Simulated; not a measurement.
# WC3: which structure is lowest, part 2 of 3

Which of 2 starting structures gives the lowest energy for WC3? Each is relaxed alike.

DFT PBE, scalar-relativistic, plane waves, PAW. Earlier steps stand in the parts before.

## Step 4: Relaxing cell and atoms (candidate A)

Input file input.yaml:

```yaml
crystal:
  lattice:
    - [4.4358982408, 0.0, 0.0]
    - [-2.2179491204, 3.8416005651, 0.0]
    - [0.0, 0.0, 4.3522531405]
  atoms:
    - { symbol: W, position: [0.3333333333, 0.6666666667, 0.25] }
    - { symbol: W, position: [0.6666666667, 0.3333333333, 0.75] }
    - { symbol: C, position: [0.782073408, 0.5641468161, 0.25] }
    - { symbol: C, position: [0.217926592, 0.782073408, 0.75] }
    - { symbol: C, position: [0.4358531839, 0.217926592, 0.25] }
    - { symbol: C, position: [0.217926592, 0.4358531839, 0.75] }
    - { symbol: C, position: [0.782073408, 0.217926592, 0.25] }
    - { symbol: C, position: [0.5641468161, 0.782073408, 0.75] }
basis:
  ecutwfc: 420
kpoints:
  mp_grid: { grid: [12, 12, 10] }
hamiltonian:
  xc: pbe
scf:
  occupations: { method: gaussian, width: 0.1 }
output:
  forces: true
  stress: true
  eigenvalues: true
relax:
  adjacent_minimum: "off"
  f_tol: 0.01
  max_steps: 80
  cell: { stress_tol: 0.05 }
```

Run with:

```sh
dft run input.yaml --threads 1 --pin off --max-ram 2560MiB --backend cpu --events-out ev --progress --plain --runs-dir out
```

Output:

```text
Warning: RAYON_NUM_THREADS=1 ignored (pool sized by the plan → 1); use --threads N
Engine: dft, x86_64-unknown-linux-gnu
Pseudopotentials: kind: paw
Pseudopotential: W, paw, valence charge 14, recommended cutoff 420 eV (normal), W.paw
Pseudopotential: C, paw, valence charge 4, recommended cutoff 420 eV (normal), C.paw
Functional definition: PBE
  parameter kappa = 0.804
  parameter beta = 0.06672455060314922
  exchange = pbe_x(kappa = kappa, mu = beta*pi^2/3)
  correlation = pbe_c(beta = beta)
Crystal: 8 atoms, lattice volume = 74.167 Å³
Basis set: ecut = 420 eV, 1497 PW (Γ), exchange–correlation on 60×60×60 points (8 copies of the dense FFT grid, shifted against one another)
Bands: 34, of which v1, the nominal top of the filled ones, is band 26 counted from 1 (25 counted from 0)
Symmetry: 24 space group operations
Space group: P63/mmc (ITA 194), of the structure as read, at distance tolerance 4.2e-5 Å
k-points: 114 of 1440
Non-local potential: W, projectors of the file, l = 0: 3, l = 1: 2, l = 2: 2, l = 3: 1
Non-local potential: C, projectors of the file, l = 0: 2, l = 1: 2, l = 2: 1
PAW form: soft (Blöchl's): semilocal exchange-correlation on the pseudo side does not see the compensation charge
PAW one-centre angular grid: W, 590 points (default); XC on 64 Gauss nodes
PAW one-centre angular grid: C, 110 points (default); XC on 64 Gauss nodes
Initial density: superposition of atomic densities (neutral atoms: chi_scale 0, normalization atom), corrected by the library's trained network
Initial wavefunctions: pseudopotential atomic-orbital guess
Functional: x = pbe(κ = 0.804, μ = 0.2195149727645171), c = pbe(β = 0.06672455060314922)
SCF iter   1: F=—  HF=-22262.409429 eV  |F-HF|=—  |Δ(HF+E_count)|=         —  Δρ=1.28e-2  dr2=5.36e-2  ethr=1.77e-3  ⟨swp⟩=6.3  Hψ=16732  notcnv=0
preconditioner: auto → Kerker (q_TF=auto, 2.572 Å⁻¹)  [metal: Δε(μ)=0.020 eV  Ē_g=9.902 eV  σ=0.100 eV  W_gap=0.11  n_scr=20 (ndim 8)  ℏωp=25.9 eV  f_vac=0.010  D(μ)=3.35/eV (n_scr^D=26)]
SCF iter   2: F=—  HF=-22262.410642 eV  |F-HF|=—  |Δ(HF+E_count)|=   1.21e-3  Δρ=7.26e-3  dr2=1.88e-2  ethr=1.03e-4  ⟨swp⟩=1.4  Hψ=4960  notcnv=0
SCF iter   3: F=—  HF=-22262.410033 eV  |F-HF|=—  |Δ(HF+E_count)|=   6.08e-4  Δρ=6.58e-4  dr2=5.69e-4  ethr=3.62e-5  ⟨swp⟩=2.0  Hψ=5448  notcnv=0
SCF iter   4: F=—  HF=-22262.410000 eV  |F-HF|=—  |Δ(HF+E_count)|=   3.32e-5  Δρ=2.83e-4  dr2=8.45e-5  ethr=1.09e-6  ⟨swp⟩=2.1  Hψ=5514  notcnv=0
SCF iter   5: F=—  HF=-22262.409953 eV  |F-HF|=—  |Δ(HF+E_count)|=   4.74e-5  Δρ=7.21e-5  dr2=5.35e-6  ethr=1.63e-7  ⟨swp⟩=2.0  Hψ=5361  notcnv=0  defer=2
SCF iter   6: F=—  HF=-22262.409957 eV  |F-HF|=—  |Δ(HF+E_count)|=   4.56e-6  Δρ=2.15e-5  dr2=4.67e-7  ethr=1.03e-8  ⟨swp⟩=2.2  Hψ=5787  notcnv=0  defer=2
SCF iter   7: F=-22262.409958 eV  HF=-22262.409958 eV  |F-HF|=2.89e-8  |Δ(HF+E_count)|=   8.26e-7  Δρ=4.97e-6  dr2=1.43e-8  ethr=1.92e-10  ⟨swp⟩=10.8  Hψ=18744  notcnv=0
SCF 1 converged in 7 iterations: F = -22262.409958 eV  dr2 = 1.43e-8
relax step   1: F+E_penalty+E_count = -22262.40995829 eV  Δ(F+E_penalty+E_count) = +0.000e0 eV  max|allowed force component| = 4.524e-2 eV/Å  Δτ_max = 0.0000 Å  P = -0.222 GPa  Ω = 74.167 Å³  (7 SCF iters, dr2 threshold 1.00e-7 eV, accepted)
Crystal: 8 atoms, lattice volume = 73.970 Å³
Basis set: ecut = 420 eV, 1461 PW (Γ), exchange–correlation on 60×60×60 points (8 copies of the dense FFT grid, shifted against one another)
Initial density: handed on by an earlier stage of this run
Initial wavefunctions: those handed on with the density
iter 1 solved again at ethr=1.10e-5 eV; its pass at ethr=3.10e-3 eV (dr2=5.73e-3 eV) is discarded
SCF iter   1: F=—  HF=-22262.429365 eV  |F-HF|=—  |Δ(HF+E_count)|=         —  Δρ=2.86e-3  dr2=5.79e-3  ethr=1.10e-5  ⟨swp⟩=2.0  Hψ=21529  notcnv=0
preconditioner: auto → Kerker (q_TF=auto, 2.573 Å⁻¹)  [metal: Δε(μ)=0.021 eV  Ē_g=9.959 eV  σ=0.100 eV  W_gap=0.12  n_scr=20 (ndim 8)  ℏωp=25.9 eV  f_vac=0.005  D(μ)=3.04/eV (n_scr^D=20)]
SCF iter   2: F=—  HF=-22262.428246 eV  |F-HF|=—  |Δ(HF+E_count)|=   1.12e-3  Δρ=1.52e-3  dr2=1.72e-3  ethr=1.10e-5  ⟨swp⟩=1.0  Hψ=3881  notcnv=0
SCF iter   3: F=—  HF=-22262.427648 eV  |F-HF|=—  |Δ(HF+E_count)|=   5.98e-4  Δρ=2.00e-4  dr2=5.61e-5  ethr=3.31e-6  ⟨swp⟩=2.6  Hψ=6062  notcnv=0
SCF iter   4: F=—  HF=-22262.427608 eV  |F-HF|=—  |Δ(HF+E_count)|=   3.96e-5  Δρ=7.12e-5  dr2=6.61e-6  ethr=1.08e-7  ⟨swp⟩=2.0  Hψ=5657  notcnv=0
iter 5 did not close the SCF: its close was put off for the readings that it lacked (scf_convergence_deferred on its scf_iter line)
SCF iter   5: F=-22262.427608 eV  HF=-22262.427608 eV  |F-HF|=1.55e-7  |Δ(HF+E_count)|=   2.91e-8  Δρ=2.19e-5  dr2=6.97e-7  ethr=1.27e-8  ⟨swp⟩=2.4  Hψ=5993  notcnv=0
SCF iter   6: F=-22262.427608 eV  HF=-22262.427608 eV  |F-HF|=1.45e-8  |Δ(HF+E_count)|=   3.09e-7  Δρ=4.95e-6  dr2=1.76e-8  ethr=1.34e-9  ⟨swp⟩=4.4  Hψ=16626  notcnv=0
SCF 2 converged in 6 iterations: F = -22262.427608 eV  dr2 = 1.76e-8
relax step   2: F+E_penalty+E_count = -22262.42760838 eV  Δ(F+E_penalty+E_count) = -1.765e-2 eV  max|allowed force component| = 7.844e-2 eV/Å  Δτ_max = 0.0018 Å  P = +0.365 GPa  Ω = 73.970 Å³  energy of the carried Pulay correction = +5.438e-4 eV  (6 SCF iters, dr2 threshold 8.00e-7 eV, accepted)
Crystal: 8 atoms, lattice volume = 74.096 Å³
iter 1 solved again at ethr=5.91e-6 eV; its pass at ethr=3.10e-3 eV (dr2=3.07e-3 eV) is discarded
SCF iter   1: F=—  HF=-22262.432215 eV  |F-HF|=—  |Δ(HF+E_count)|=         —  Δρ=2.33e-3  dr2=3.04e-3  ethr=5.91e-6  ⟨swp⟩=2.0  Hψ=22014  notcnv=0
preconditioner: auto → Kerker (q_TF=auto, 2.572 Å⁻¹)  [metal: Δε(μ)=0.013 eV  Ē_g=9.942 eV  σ=0.100 eV  W_gap=0.07  n_scr=20 (ndim 8)  ℏωp=25.9 eV  f_vac=0.006  D(μ)=2.58/eV (n_scr^D=20)]
SCF iter   2: F=—  HF=-22262.431522 eV  |F-HF|=—  |Δ(HF+E_count)|=   6.93e-4  Δρ=1.31e-3  dr2=1.03e-3  ethr=5.84e-6  ⟨swp⟩=1.0  Hψ=3877  notcnv=0
SCF iter   3: F=—  HF=-22262.431152 eV  |F-HF|=—  |Δ(HF+E_count)|=   3.69e-4  Δρ=1.27e-4  dr2=1.02e-5  ethr=1.98e-6  ⟨swp⟩=2.4  Hψ=6275  notcnv=0
SCF iter   4: F=—  HF=-22262.431134 eV  |F-HF|=—  |Δ(HF+E_count)|=   1.83e-5  Δρ=2.80e-5  dr2=8.75e-7  ethr=1.96e-8  ⟨swp⟩=2.1  Hψ=6121  notcnv=0
iter 5 did not close the SCF: its close was put off for the readings that it lacked (scf_convergence_deferred on its scf_iter line)
SCF iter   5: F=-22262.431134 eV  HF=-22262.431134 eV  |F-HF|=4.95e-9  |Δ(HF+E_count)|=   7.29e-8  Δρ=8.66e-6  dr2=1.06e-7  ethr=1.68e-9  ⟨swp⟩=2.4  Hψ=6118  notcnv=0
SCF iter   6: F=-22262.431134 eV  HF=-22262.431134 eV  |F-HF|=3.95e-9  |Δ(HF+E_count)|=   2.04e-8  Δρ=2.94e-6  dr2=1.11e-8  ethr=2.05e-10  ⟨swp⟩=3.3  Hψ=14080  notcnv=0
SCF 3 converged in 6 iterations: F = -22262.431134 eV  dr2 = 1.11e-8
relax step   3: F+E_penalty+E_count = -22262.43113399 eV  Δ(F+E_penalty+E_count) = -3.526e-3 eV  max|allowed force component| = 5.596e-2 eV/Å  Δτ_max = 0.0015 Å  P = -0.178 GPa  Ω = 74.096 Å³  energy of the carried Pulay correction = +1.934e-4 eV  (6 SCF iters, dr2 threshold 8.00e-7 eV, accepted)
[... 12 lines left out ...]
relax step   4: F+E_penalty+E_count = -22262.43217055 eV  Δ(F+E_penalty+E_count) = -1.037e-3 eV  max|allowed force component| = 5.712e-3 eV/Å  Δτ_max = 0.0022 Å  P = +0.308 GPa  Ω = 73.886 Å³  energy of the carried Pulay correction = +7.772e-4 eV  (6 SCF iters, dr2 threshold 3.72e-7 eV, accepted)
[... 12 lines left out ...]
relax step   5: F+E_penalty+E_count = -22262.43200398 eV  Δ(F+E_penalty+E_count) = +1.666e-4 eV  max|allowed force component| = 8.187e-4 eV/Å  Δτ_max = 0.0005 Å  P = +0.008 GPa  Ω = 73.983 Å³  energy of the carried Pulay correction = +5.067e-4 eV  (6 SCF iters, dr2 threshold 2.90e-7 eV, accepted)
[... 16 lines left out ...]
relax step   6: F+E_penalty+E_count = -22262.43201086 eV  Δ(F+E_penalty+E_count) = -6.877e-6 eV  max|allowed force component| = 2.047e-3 eV/Å  Δτ_max = 0.0000 Å  P = +0.011 GPa  Ω = 73.983 Å³  stress off target by 6.69e-2 GPa  SCF on the basis re-selected at this cell (its energy is not comparable with the rows above)  (8 SCF iters)
[... 14 lines left out ...]
relax step   7: F+E_penalty+E_count = -22262.43201112 eV  Δ(F+E_penalty+E_count) = -2.600e-7 eV  max|allowed force component| = 1.248e-5 eV/Å  Δτ_max = 0.0000 Å  P = +0.000 GPa  Ω = 73.984 Å³  energy of the carried Pulay correction = -5.068e-6 eV  (6 SCF iters, dr2 threshold 1.12e-8 eV, accepted)
iter 1 solved again at ethr=1.56e-7 eV; its pass at ethr=3.10e-3 eV (dr2=8.11e-5 eV) is discarded
SCF iter   1: F=—  HF=-22262.432070 eV  |F-HF|=—  |Δ(HF+E_count)|=         —  Δρ=2.41e-6  dr2=8.91e-10  ethr=1.56e-7  ⟨swp⟩=4.0  Hψ=28087  notcnv=0
eigensolver tolerance schedule: the retry pair's looser diagonalisation over-reported the residual by 91021.11 of it (diagonalisation noise at an unbounded share of the residual, at the tolerance the schedule requests for it); recorded, not acted on — ethr = c·dr2/N_el stays at c = 1.0e-1
SCF iter   2: F=—  HF=-22262.432051 eV  |F-HF|=—  |Δ(HF+E_count)|=   1.93e-5  Δρ=1.20e-6  dr2=1.93e-10  ethr=1.71e-12  ⟨swp⟩=4.9  Hψ=12652  notcnv=0
SCF iter   3: F=—  HF=-22262.432051 eV  |F-HF|=—  |Δ(HF+E_count)|=  2.04e-10  Δρ=8.03e-7  dr2=9.15e-11  ethr=1.00e-12  ⟨swp⟩=1.0  Hψ=3876  notcnv=0
iter 4 did not close the SCF: its close was put off for the readings that it lacked (scf_convergence_deferred on its scf_iter line)
SCF iter   4: F=-22262.432051 eV  HF=-22262.432051 eV  |F-HF|=2.18e-11  |Δ(HF+E_count)|=  1.38e-10  Δρ=7.07e-8  dr2=3.22e-12  ethr=1.00e-12  ⟨swp⟩=1.0  Hψ=3876  notcnv=0
iter 5 did not close the SCF: its close was put off for the readings that it lacked (scf_convergence_deferred on its scf_iter line)
SCF iter   5: F=-22262.432051 eV  HF=-22262.432051 eV  |F-HF|=1.46e-11  |Δ(HF+E_count)|=  2.18e-11  Δρ=3.63e-8  dr2=1.08e-12  ethr=1.00e-12  ⟨swp⟩=1.0  Hψ=3876  notcnv=0
iter 6 did not close the SCF: its close was put off for the readings that it lacked (scf_convergence_deferred on its scf_iter line)
SCF iter   6: F=-22262.432051 eV  HF=-22262.432051 eV  |F-HF|=1.46e-11  |Δ(HF+E_count)|=  1.46e-11  Δρ=1.82e-8  dr2=5.00e-14  ethr=1.00e-12  ⟨swp⟩=1.0  Hψ=3876  notcnv=0
iter 7 did not close the SCF: its close was put off for the readings that it lacked (scf_convergence_deferred on its scf_iter line)
SCF iter   7: F=-22262.432051 eV  HF=-22262.432051 eV  |F-HF|=1.46e-11  |Δ(HF+E_count)|=  2.18e-11  Δρ=1.14e-8  dr2=4.54e-14  ethr=1.00e-12  ⟨swp⟩=1.0  Hψ=3876  notcnv=0
SCF iter   8: F=-22262.432051 eV  HF=-22262.432051 eV  |F-HF|=7.28e-12  |Δ(HF+E_count)|=  1.46e-11  Δρ=4.73e-9  dr2=3.48e-15  ethr=1.00e-12  ⟨swp⟩=2.9  Hψ=11597  notcnv=0
SCF 8 converged in 8 iterations: F = -22262.432051 eV  dr2 = 3.48e-15
relax step   8: F+E_penalty+E_count = -22262.43205056 eV  Δ(F+E_penalty+E_count) = -3.944e-5 eV  max|allowed force component| = 1.624e-5 eV/Å  Δτ_max = 0.0000 Å  P = +0.000 GPa  Ω = 73.984 Å³  stress off target by 7.68e-4 GPa  SCF on the basis re-selected at this cell (its energy is not comparable with the rows above)  (8 SCF iters)
basis re-selected at this cell: Δ(F+E_penalty+E_count) = -3.944e-5 eV, ΔP = +0.000 GPa vs the last step (what re-selecting the basis moved, of the pressure what is left beyond the Pulay correction that the steps carried, after the strain that the cell walked since its last selection, with what the two solves' SCF thresholds leave and, on support functions, any second-order correction that the steps lacked; it is no measure of the basis error at this ecutwfc). This SCF's stress stands 7.68e-4 GPa from its target on what of the cell is left free (relax.cell.stress_tol is 5.00e-2 GPa) and its largest allowed force component is 1.62e-5 eV/Å (relax.f_tol is 1.00e-2 eV/Å): within both
SCF converged after 8 iterations
Free energy (F): -22262.432051 eV
Harris-Foulkes:  -22262.432051 eV  (|F-HF|=7.28e-12)
Internal energy: -22262.418943 eV  (E = F + TS)
E sigma→0 (E₀):  -22262.425497 eV
Entropy (-TS):   -0.013108 eV (-1.638 meV/atom)
Fermi energy:    15.624240 eV
--- Per-component energies (eV) ---
  E_band       = -220.453232
  E_kinetic    = 1431.530513
  E_local      = -2273.229932  (includes V_loc(G=0)·N_el)
  E_nonlocal   = 163.339016
  E_hartree    = 788.857088
  E_xc         = -821.646612
  E_vxc        = -834.312674  (∫ρ·V_xc dr)
  E_paw        = -17716.550708  (= ΣΔE_a)
  E_vpaw       = -285.494273  (= ΣTr[D̂ρ^β])
  E_aug_tail   = -0.000057  (compensation charges beyond the density's cutoff)
  E_ewald      = -3834.718251
  E_smearing   = -0.013108  (= −TS)
  E_closure    = 0.000000  (closes the sum)
  Σ components = -22262.432051   (vs F -22262.432051, Δ=0.00e0)
--- Forces (eV/Å), atoms counted from 1 ---
  atom   1  W      0.00000000    -0.00000000     0.00000000
  atom   2  W      0.00000000     0.00000000    -0.00000000
  atom   3  C      0.00000000     0.00001624     0.00000000
  atom   4  C     -0.00001406     0.00000812    -0.00000000
  atom   5  C     -0.00001406    -0.00000812     0.00000000
  atom   6  C      0.00000000    -0.00001624    -0.00000000
  atom   7  C      0.00001406    -0.00000812     0.00000000
  atom   8  C      0.00001406     0.00000812    -0.00000000
  max |Σ_I F_I| component: 4.63e-17 eV/Å
--- Stress (GPa, compression-positive) ---
        0.000768      -0.000000       0.000000
        0.000000       0.000768       0.000000
        0.000000       0.000000      -0.000348
  P = ⅓ Tr σ = 0.0004 GPa (0.004 kbar)
--- Band table (eV; the first three rows and the last of 114) ---
  k-point 0: bands = ["-59.4519", "-59.4389", "-23.9350", "-23.7820", "-23.7197", "-23.7197", "-23.6128", "-23.6128", "-4.3735", "-3.2909", "5.2794", "5.2794", "6.0395", "6.0395", "7.2207", "7.7879", "10.8063", "10.9222", "10.9222", "11.3062", "11.3062", "11.5584", "12.8117", "12.8117", "13.6707", "13.6707", "16.3768", "17.6636", "17.6636", "18.5681", "19.3292", "19.3292", "20.5952", "20.5952"]
  k-point 1: bands = ["-59.4516", "-59.4392", "-23.9337", "-23.7882", "-23.7170", "-23.7170", "-23.6154", "-23.6154", "-4.3016", "-3.2554", "5.2650", "5.2650", "5.9722", "5.9722", "7.2527", "7.5544", "10.7959", "10.7959", "10.7973", "11.0303", "11.6771", "11.6771", "12.6730", "12.6730", "13.8999", "13.8999", "16.9542", "17.6408", "17.6408", "18.7675", "19.2854", "19.2854", "20.4146", "20.4146"]
  k-point 2: bands = ["-59.4506", "-59.4401", "-23.9291", "-23.8056", "-23.7093", "-23.7093", "-23.6229", "-23.6229", "-4.0992", "-3.1688", "5.2321", "5.2321", "5.8023", "5.8023", "7.0351", "7.3082", "10.0108", "10.6650", "10.7552", "10.7552", "12.3927", "12.3927", "12.4100", "12.4100", "14.4439", "14.4439", "17.5532", "17.5532", "18.1046", "19.1594", "19.1594", "19.3313", "19.9303", "19.9303"]
  k-point 113: bands = ["-59.4453", "-59.4453", "-23.9213", "-23.9213", "-23.6702", "-23.6702", "-23.6315", "-23.6315", "-2.9279", "-2.9279", "4.0159", "4.0159", "5.1922", "5.1922", "7.7114", "7.7114", "9.2092", "9.2092", "11.4693", "11.4693", "12.9407", "12.9407", "13.2852", "13.2852", "15.0258", "15.0258", "16.4472", "16.4472", "17.4688", "17.4688", "18.0617", "18.0617", "19.2514", "19.2514"]
--- Relaxed structure (6 steps of the walk, 6 accepted, 2 SCFs on fresh bases) ---
  F+E_penalty+E_count = -22262.43205056 eV   max|allowed force component| = 1.624e-5 eV/Å   (the final SCF, on the basis selected at the relaxed cell)
  cell:  # Å, volume = 73.9843 Å³
    - [4.462868630847701, 0.0, 0.0]
    - [-2.2314343154238503, 3.864957608066785, 0.0]
    - [0.0, 0.0, 4.289246176640486]
  atoms:
    - { symbol: W, position: [0.3333333333333333, 0.6666666666666667, 0.25] }
    - { symbol: W, position: [0.6666666666666666, 0.3333333333333333, 0.7499999999999999] }
    - { symbol: C, position: [0.7818751630961573, 0.563750326192315, 0.25] }
    - { symbol: C, position: [0.21812483690384243, 0.7818751630961575, 0.7499999999999999] }
    - { symbol: C, position: [0.43624967380768476, 0.21812483690384238, 0.25] }
    - { symbol: C, position: [0.21812483690384238, 0.43624967380768476, 0.7499999999999999] }
    - { symbol: C, position: [0.7818751630961576, 0.21812483690384238, 0.25] }
    - { symbol: C, position: [0.5637503261923151, 0.7818751630961575, 0.7499999999999999] }
```

Wall time 4.5 min (1 thread of an x86-64 CPU, shared host); peak memory 0.53 GiB.

Step by step:

```
step  E - E(step 1) (eV/cell)  largest force component (eV/Å)  pressure (GPa)  volume (Å³)
   1                   0.0000                          0.0452           -0.22        74.17
   2                  -0.0177                          0.0784            0.36        73.97
   3                  -0.0212                          0.0560           -0.18        74.10
   4                  -0.0222                          0.0057            0.31        73.89
   5                  -0.0220                          0.0008            0.01        73.98
   6                  -0.0221                          0.0020            0.01        73.98
   7                  -0.0221                          0.0000            0.00        73.98
   8                  -0.0221                          0.0000            0.00        73.98
```

Step 1 is the start. Steps 6, 8 each repeat the geometry before them on a plane-wave basis chosen anew, so the energy can jump there without any move.

|  | before | after | change |
| --- | --- | --- | --- |
| a (Å) | 4.436 | 4.463 | +0.6 % |
| b (Å) | 4.436 | 4.463 | +0.6 % |
| c (Å) | 4.352 | 4.289 | -1.4 % |
| volume (Å³/atom) | 9.27 | 9.25 | -0.2 % |
| shortest distance (Å) | 1.536 | 1.542 | +0.4 % |
| space group (0.01 Å) | P6_3/mmc | P6_3/mmc | same |

The run keeps the 24 symmetry operations of the start, so it could not have lowered the symmetry.

## Step 5: Changing settings: ecutrho_ratio 4, occupations.method methfessel_paxton, occupations.width 0.15

Input file input.yaml:

```yaml
crystal:
  lattice:
    - [4.4628686308, 0.0, 0.0]
    - [-2.2314343154, 3.8649576081, 0.0]
    - [0.0, 0.0, 4.2892461766]
  atoms:
    - { symbol: W, position: [0.3333333333, 0.6666666667, 0.25] }
    - { symbol: W, position: [0.6666666667, 0.3333333333, 0.75] }
    - { symbol: C, position: [0.7818751631, 0.5637503262, 0.25] }
    - { symbol: C, position: [0.2181248369, 0.7818751631, 0.75] }
    - { symbol: C, position: [0.4362496738, 0.2181248369, 0.25] }
    - { symbol: C, position: [0.2181248369, 0.4362496738, 0.75] }
    - { symbol: C, position: [0.7818751631, 0.2181248369, 0.25] }
    - { symbol: C, position: [0.5637503262, 0.7818751631, 0.75] }
basis:
  ecutwfc: 420
  ecutrho_ratio: 4
kpoints:
  mp_grid: { grid: [12, 12, 10] }
hamiltonian:
  xc: pbe
scf:
  occupations: { method: methfessel_paxton, width: 0.15 }
output:
  forces: true
  eigenvalues: true
  stress: true
```

Run with:

```sh
dft run input.yaml --threads 1 --pin off --max-ram 2560MiB --backend cpu --events-out ev --progress --plain --runs-dir out
```

Output, shortened:

```text
Warning: RAYON_NUM_THREADS=1 ignored (pool sized by the plan → 1); use --threads N
[...]
Pseudopotentials: kind: paw
Pseudopotential: W, paw, valence charge 14, recommended cutoff 420 eV (normal), W.paw
Pseudopotential: C, paw, valence charge 4, recommended cutoff 420 eV (normal), C.paw
Functional definition: PBE
[...]
Crystal: 8 atoms, lattice volume = 73.984 Å³
[...]
  atom   5  C     -0.00151260    -0.00087330     0.00000000
  atom   6  C     -0.00000000    -0.00174660     0.00000000
  atom   7  C      0.00151260    -0.00087330     0.00000000
  atom   8  C      0.00151260     0.00087330     0.00000000
[...]
--- Stress (GPa, compression-positive) ---
        0.011221       0.000000       0.000000
        0.000000       0.011221       0.000000
        0.000000       0.000000      -0.084260
  P = ⅓ Tr σ = -0.0206 GPa (-0.206 kbar)
--- Band table (eV; the first three rows and the last of 114) ---
[...]
```

It took 31 s on 1 thread of an x86-64 CPU, shared host; peak memory 0.5 GiB.

| run | ending | energy change | pressure (GPa) | gap (eV) | force (eV/Å) | cycles | time |
| --- | --- | --- | --- | --- | --- | --- | --- |
| step 4 | converged | 0 | 0.0 | 0.00 | 0.00 | - | 4.5 min |
| variant | converged | 0.0 meV/atom (σ→0) | 0.0 | 0.00 | 0.00 | 7 | 31 s |

Changing the smearing hardly moves the energy: 0.0 meV/atom.

## Step 6: Candidate B: Cu3Au (L1_2) type (Pm-3m, No. 221)

It takes space group Pm-3m (No. 221, cubic). The conventional cell has a = 3.357 Å, b = 3.357 Å, c = 3.357 Å, α = 90.00°, β = 90.00°, γ = 90.00°. W (site symmetry m-3m) has 12 C at 2.37 Å as nearest neighbours. C (site symmetry 4/mmm) has 4 W at 2.37 Å and 8 C at 2.37 Å as nearest neighbours.

```
CELL_PARAMETERS angstrom
3.35742 0.00000 0.00000
0.00000 3.35742 0.00000
0.00000 0.00000 3.35742
ATOMIC_POSITIONS crystal
W 0.00000 0.00000 0.00000
C 0.00000 0.50000 0.50000
C 0.50000 0.00000 0.50000
C 0.50000 0.50000 0.00000
```

(Continued in part 3 of 3.)
